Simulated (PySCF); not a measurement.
# C₄H₃NO₃: NMR shifts at several levels of theory, part 2 of 2

PySCF 2.14.0. Atoms count from 0.

## Step 6: Shielding tensors: wB97X-D/pcSseg-1

The job: settings as JSON, then the geometry in Å.

```
{"job": {"kind": "nmr", "xc": "wB97X-D", "basis": "pcSseg-1", "pop": false}, "charge": 0, "multiplicity": 1}
O      2.498322    -0.694714    -0.475753
N      1.959420     0.253653     0.045970
O      2.509124     1.196294     0.577489
C      0.528724     0.288935     0.047360
C     -0.331388     1.223866     0.547877
C     -1.628180     0.717852     0.253074
C     -1.430063    -0.470892    -0.395773
O     -0.118935    -0.732933    -0.521690
H     -0.048175     2.141777     1.054756
H     -2.586216     1.174479     0.490472
H     -2.106372    -1.213401    -0.811015
```

Method: GIAO wB97X-D/pcSseg-1 NMR shielding, non-relativistic, gas phase.

The log of the run:

```text
coarse grid: 10528 points
cycle   1  E = -433.9287971384  dE =  2.371e+00  |g| = 1.308e+00  |ddm| = 3.355e+00
cycle   2  E = -433.6597387243  dE =  2.691e-01  |g| = 1.921e+00  |ddm| = 1.864e+00
cycle   3  E = -434.2477150267  dE = -5.880e-01  |g| = 8.841e-02  |ddm| = 1.077e+00
cycle   4  E = -434.2487952675  dE = -1.080e-03  |g| = 6.657e-02  |ddm| = 1.221e-01
cycle   5  E = -434.2497435390  dE = -9.483e-04  |g| = 2.218e-02  |ddm| = 5.644e-02
cycle   6  E = -434.2498388318  dE = -9.529e-05  |g| = 1.250e-02  |ddm| = 2.320e-02
cycle   7  E = -434.2498773254  dE = -3.849e-05  |g| = 2.767e-03  |ddm| = 1.259e-02
cycle   8  E = -434.2498822692  dE = -4.944e-06  |g| = 1.735e-03  |ddm| = 7.291e-03
final grid: 105568 points
cycle   9  E = -434.3270060616  dE = -1.194e-04  |g| = 4.476e-03  |ddm| = 3.556e-02
cycle  10  E = -434.3270056234  dE =  4.382e-07  |g| = 5.250e-03  |ddm| = 7.234e-03
cycle  11  E = -434.3270104734  dE = -4.850e-06  |g| = 7.752e-04  |ddm| = 3.300e-03
cycle  12  E = -434.3270105297  dE = -5.629e-08  |g| = 6.452e-04  |ddm| = 1.017e-03
cycle  13  E = -434.3270106024  dE = -7.270e-08  |g| = 1.430e-04  |ddm| = 4.676e-04
cycle  14  E = -434.3270106066  dE = -4.188e-09  |g| = 2.601e-05  |ddm| = 1.388e-04
cycle  15  E = -434.3270106070  dE = -4.128e-10  |g| = 1.386e-05  |ddm| = 6.028e-05
converged SCF energy = -434.3270106070

GIAO shielding tensors (ppm)
atom      isotropic    diamagn.    paramagn.     s11        s22        s33       span
  0 O     -299.736     397.569    -697.306   -654.101   -436.220    191.112    845.213
  1 N     -120.686     310.469    -431.156   -278.873   -134.016     50.829    329.702
  2 O     -278.176     396.192    -674.368   -580.769   -422.946    169.186    749.955
  3 C       24.953     252.008    -227.055    -33.886     36.444     72.301    106.188
  4 C       66.344     254.514    -188.169     -3.487     35.757    166.762    170.250
  5 C       65.622     256.987    -191.365    -19.464     58.290    158.038    177.502
  6 C       35.058     251.187    -216.129    -51.250     49.365    107.060    158.310
  7 O       36.548     397.100    -360.551   -113.945    -19.369    242.959    356.904
  8 H       23.920      30.152      -6.231     21.297     25.169     25.295      3.999
  9 H       24.657      29.806      -5.149     22.561     25.347     26.062      3.501
 10 H       23.971      28.975      -5.004     20.701     25.214     25.999      5.298
```

It took 21 s on 1 thread of Intel Xeon Platinum 8488C, shared host; peak memory 0.88 GiB.

This run: δ C3 159.6, C6 149.5, C5 118.9, C4 118.2, H8 7.46, H10 7.41 ppm.

## Step 7: Nuclear shieldings: B97-2/pcSseg-1

The job, as its differences from that of step 6:

```diff
@@ -1,2 +1,2 @@
-{"job": {"kind": "nmr", "xc": "wB97X-D", "basis": "pcSseg-1", "pop": false}, "charge": 0, "multiplicity": 1}
+{"job": {"kind": "nmr", "xc": "B97-2", "basis": "pcSseg-1", "pop": false}, "charge": 0, "multiplicity": 1}
 O      2.498322    -0.694714    -0.475753
```

Level: GIAO B97-2/pcSseg-1 NMR shielding, non-relativistic, gas phase.

The log of the run:

```text
coarse grid: 10528 points
cycle   1  E = -433.9774514688  dE =  2.082e+00  |g| = 1.234e+00  |ddm| = 3.407e+00
cycle   2  E = -433.3162906530  dE =  6.612e-01  |g| = 2.350e+00  |ddm| = 2.246e+00
cycle   3  E = -434.2479341123  dE = -9.316e-01  |g| = 1.439e-01  |ddm| = 1.581e+00
cycle   4  E = -434.2482831660  dE = -3.491e-04  |g| = 1.360e-01  |ddm| = 2.201e-01
cycle   5  E = -434.2524330949  dE = -4.150e-03  |g| = 3.660e-02  |ddm| = 1.199e-01
cycle   6  E = -434.2526340434  dE = -2.009e-04  |g| = 1.978e-02  |ddm| = 3.389e-02
cycle   7  E = -434.2527076992  dE = -7.366e-05  |g| = 3.795e-03  |ddm| = 1.450e-02
cycle   8  E = -434.2527104018  dE = -2.703e-06  |g| = 1.361e-03  |ddm| = 3.337e-03
final grid: 105568 points
cycle   9  E = -434.3288037331  dE = -5.129e-05  |g| = 9.012e-03  |ddm| = 3.094e-02
cycle  10  E = -434.3287720375  dE =  3.170e-05  |g| = 1.547e-02  |ddm| = 1.628e-02
cycle  11  E = -434.3288173538  dE = -4.532e-05  |g| = 2.110e-03  |ddm| = 1.138e-02
cycle  12  E = -434.3288180905  dE = -7.367e-07  |g| = 1.027e-03  |ddm| = 2.012e-03
cycle  13  E = -434.3288182778  dE = -1.873e-07  |g| = 3.156e-04  |ddm| = 8.140e-04
cycle  14  E = -434.3288182957  dE = -1.786e-08  |g| = 9.731e-05  |ddm| = 2.707e-04
cycle  15  E = -434.3288182976  dE = -1.912e-09  |g| = 2.743e-05  |ddm| = 8.546e-05
cycle  16  E = -434.3288182977  dE = -1.539e-10  |g| = 9.079e-06  |ddm| = 2.423e-05
converged SCF energy = -434.3288182977

GIAO shielding tensors (ppm)
atom      isotropic    diamagn.    paramagn.     s11        s22        s33       span
  0 O     -282.848     397.185    -680.033   -627.874   -410.129    189.459    817.333
  1 N     -105.190     310.340    -415.530   -253.449   -112.217     50.096    303.546
  2 O     -261.968     395.687    -657.655   -555.779   -397.983    167.858    723.637
  3 C       27.917     251.752    -223.835    -27.152     36.324     74.580    101.732
  4 C       69.190     253.568    -184.378      3.208     38.268    166.095    162.887
  5 C       67.919     256.145    -188.226    -12.799     59.249    157.308    170.108
  6 C       38.804     250.867    -212.063    -42.615     51.795    107.233    149.848
  7 O       36.755     396.448    -359.694   -112.511    -17.821    240.596    353.107
  8 H       24.018      30.270      -6.252     21.422     25.228     25.406      3.983
  9 H       24.709      29.946      -5.237     22.638     25.417     26.071      3.433
 10 H       24.017      29.067      -5.050     20.779     25.219     26.052      5.273
```

It took 17 s on 1 thread of Intel Xeon Platinum 8488C, shared host; peak memory 0.84 GiB.

Key values: δ C3 155.8, C6 144.9, C5 115.8, C4 114.5, H10 7.36, H8 7.36 ppm.

## Step 8: Shielding tensors: B97-D/pcSseg-1

The job, as its differences from that of step 7:

```diff
@@ -1,2 +1,2 @@
-{"job": {"kind": "nmr", "xc": "B97-2", "basis": "pcSseg-1", "pop": false}, "charge": 0, "multiplicity": 1}
+{"job": {"kind": "nmr", "xc": "B97-D", "basis": "pcSseg-1", "pop": false}, "charge": 0, "multiplicity": 1}
 O      2.498322    -0.694714    -0.475753
```

With the program's defaults for keys left out, this is: GIAO B97-D/pcSseg-1 NMR shielding, non-relativistic, gas phase.

The log of the run:

```text
coarse grid: 10528 points
cycle   1  E = -433.7955030581  dE =  1.889e+00  |g| = 1.326e+00  |ddm| = 3.454e+00
cycle   2  E = -432.4624543829  dE =  1.333e+00  |g| = 3.062e+00  |ddm| = 3.217e+00
cycle   3  E = -434.0924901999  dE = -1.630e+00  |g| = 2.688e-01  |ddm| = 2.548e+00
cycle   4  E = -434.0932980759  dE = -8.079e-04  |g| = 2.563e-01  |ddm| = 4.422e-01
cycle   5  E = -434.1075342279  dE = -1.424e-02  |g| = 1.059e-01  |ddm| = 2.625e-01
cycle   6  E = -434.1094252157  dE = -1.891e-03  |g| = 5.819e-02  |ddm| = 1.026e-01
cycle   7  E = -434.1100827834  dE = -6.576e-04  |g| = 1.384e-02  |ddm| = 4.575e-02
cycle   8  E = -434.1101219411  dE = -3.916e-05  |g| = 4.274e-03  |ddm| = 1.399e-02
cycle   9  E = -434.1101263698  dE = -4.429e-06  |g| = 1.432e-03  |ddm| = 5.284e-03
final grid: 105568 points
cycle  10  E = -434.2055038781  dE = -1.089e-04  |g| = 1.101e-02  |ddm| = 4.107e-02
cycle  11  E = -434.2054086858  dE =  9.519e-05  |g| = 2.375e-02  |ddm| = 2.449e-02
cycle  12  E = -434.2055237205  dE = -1.150e-04  |g| = 6.001e-03  |ddm| = 1.897e-02
cycle  13  E = -434.2055275654  dE = -3.845e-06  |g| = 4.175e-03  |ddm| = 6.247e-03
cycle  14  E = -434.2055309953  dE = -3.430e-06  |g| = 5.300e-04  |ddm| = 2.946e-03
cycle  15  E = -434.2055310427  dE = -4.745e-08  |g| = 3.022e-04  |ddm| = 6.027e-04
cycle  16  E = -434.2055310604  dE = -1.766e-08  |g| = 4.370e-05  |ddm| = 2.233e-04
cycle  17  E = -434.2055310607  dE = -2.834e-10  |g| = 2.243e-05  |ddm| = 4.745e-05
converged SCF energy = -434.2055310607

GIAO shielding tensors (ppm)
atom      isotropic    diamagn.    paramagn.     s11        s22        s33       span
  0 O     -262.491     397.935    -660.426   -593.668   -374.367    180.562    774.230
  1 N      -87.271     310.546    -397.818   -218.619    -81.576     38.381    257.000
  2 O     -245.395     396.309    -641.704   -529.243   -363.735    156.791    686.034
  3 C       25.927     252.417    -226.489    -24.581     32.875     69.487     94.068
  4 C       68.107     253.164    -185.058      4.970     38.206    161.143    156.173
  5 C       65.617     255.054    -189.437    -11.610     56.382    152.080    163.691
  6 C       38.278     250.840    -212.562    -36.866     50.443    101.257    138.123
  7 O       33.379     396.913    -363.533   -114.202    -19.788    234.129    348.331
  8 H       24.259      30.674      -6.415     21.883     25.260     25.632      3.749
  9 H       24.865      30.144      -5.279     23.021     25.643     25.931      2.910
 10 H       24.180      29.450      -5.270     21.109     25.381     26.050      4.941
```

Wall time 27 s (1 thread of Intel Xeon Platinum 8488C, shared host); peak memory 0.8 GiB.

In short: δ C3 153.2, C6 140.9, C5 113.6, C4 111.1, H10 7.23, H8 7.15 ppm.

## Step 9: Side by side: NMR shifts

Shifts (ppm) of some atoms, chosen among heavy atoms and hydrogens apart, means over like atoms, with basis size and wall time:

| run | C6 | C4 | H8 | H9 | O0 | O7 | N1 | functions | time |
| --- | --- | --- | --- | --- | --- | --- | --- | --- | --- |
| LDA/pcSseg-1 | 150.4 | 119.5 | 7.29 | 6.71 | 614.1 | 323.7 | 366.4 | 151 | 18 s |
| LC-wPBE/pcSseg-1 | 153.2 | 121.6 | 7.53 | 6.79 | 623.7 | 295.1 | 386.9 | 151 | 29 s |
| KT2/pcSseg-1 | 138.0 | 106.2 | 7.11 | 6.54 | 565.0 | 292.3 | 344.7 | 151 | 26 s |
| wB97X-D/pcSseg-1 | 149.5 | 118.2 | 7.46 | 6.72 | 622.1 | 296.6 | 384.7 | 151 | 21 s |
| B97-2/pcSseg-1 | 144.9 | 114.5 | 7.36 | 6.67 | 604.0 | 294.9 | 368.1 | 151 | 17 s |
| B97-D/pcSseg-1 | 140.9 | 111.1 | 7.15 | 6.54 | 584.3 | 297.0 | 348.1 | 151 | 27 s |

## Step 10: Results

This closing draws on all 2 parts.

```
                                                              quantity                           value
                                                           point group                              Cs
                                  rotational constants (main isotopes)            5.49, 1.75, 1.33 GHz
                                 13C shifts against TMS (LDA/pcSseg-1)  162.3, 150.4, 122.7, 119.5 ppm
                                  1H shifts against TMS (LDA/pcSseg-1)            7.29, 7.26, 6.71 ppm
17O shifts against H2O (LDA/pcSseg-1, means over atoms taken as alike)                614.1, 323.7 ppm
                                 15N shifts against NH3 (LDA/pcSseg-1)                       366.4 ppm
                                              range of the shift of O0              565.0 to 623.7 ppm
```

What this shows: Single values in the summary come from the first run of each kind that ended normally (LDA/pcSseg-1), which need not be the best level. The optimisation took 7 steps and gained 0.034 eV; among the close pairs (by a distance rule), C5–H9 changed most, from 1.070 to 1.088 Å. No frequency check was run at this level, so the end point may be a saddle. At LDA/pcSseg-1: The widest tensor belongs to O0, O2: span 762 ppm, with a paramagnetic part of -668 ppm. NICS(1)zz of -24 ppm above the planar ring from C3 marks a diatropic (aromatic) ring current. In ppm, O0 (with its like atoms) moves most: its shift spreads over 58.7 ppm, from 565.0 (KT2/pcSseg-1) to 623.7 (LC-wPBE/pcSseg-1).
